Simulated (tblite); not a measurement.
# C4H14BPS: the cost of one run

Programs: tblite 0.8.0 and PySCF 2.14.0, with density-fitted response routines of our own. Each step states its level of theory. These are calculated values for one molecule in the gas phase, unless marked as measured. Atoms count from 0, in the outputs and in this text.

### 1 Starting geometry

21 atoms, charge 0, multiplicity 1; geometry from: force field or distance geometry start.

Bonds of the start (Å): C0–C1 1.51, C1–C2 1.54, C2–C3 1.49, C3–S4 1.81, S4–B5 1.90, B5–P6 1.92, C0–H7 1.11, C0–H8 1.11, C0–H9 1.14, C1–H10 1.10, C1–H11 1.12, C2–H12 1.12, C2–H13 1.12, C3–H14 1.13, C3–H15 1.13, B5–H16 1.20, B5–H17 1.18, P6–H18 1.42, P6–H19 1.39, P6–H20 1.41.

### 2 Geometry optimisation with GFN2-xTB

What the job is given:

```
{"job": {"kind": "relax", "xc": "GFN2-xTB", "basis": "xTB"}, "charge": 0, "multiplicity": 1}
C     -3.009400     0.075000    -0.917200
C     -2.006900    -0.578900     0.007200
C     -1.301200     0.591200     0.717800
C     -0.274200     0.137500     1.694200
S      1.053100    -0.856600     0.971400
B      2.093800     0.229100    -0.192200
P      3.837800    -0.526600    -0.451800
H     -3.497300    -0.672300    -1.575700
H     -2.442100     0.828700    -1.495900
H     -3.833000     0.589600    -0.323500
H     -2.566300    -1.225500     0.694300
H     -1.264700    -1.166300    -0.583400
H     -2.100900     1.137800     1.285300
H     -0.886300     1.312100    -0.034200
H      0.215800     1.059700     2.125800
H     -0.714500    -0.381500     2.601400
H      2.311700     1.255100     0.398500
H      1.541400     0.361700    -1.221800
H      3.888000    -1.832900     0.095400
H      4.163700    -0.640300    -1.799400
H      4.782500     0.320000     0.158100
```

Started as:

```bash
$ OMP_NUM_THREADS=1 python probes_run.py task.json out
```

This one command runs all jobs of the session in turn.

**Question.** How long does this first job take on 1 thread of Arm Neoverse V1, shared host, and how much memory does it need?

About 1.6 s, with a peak of 0.18 GiB.
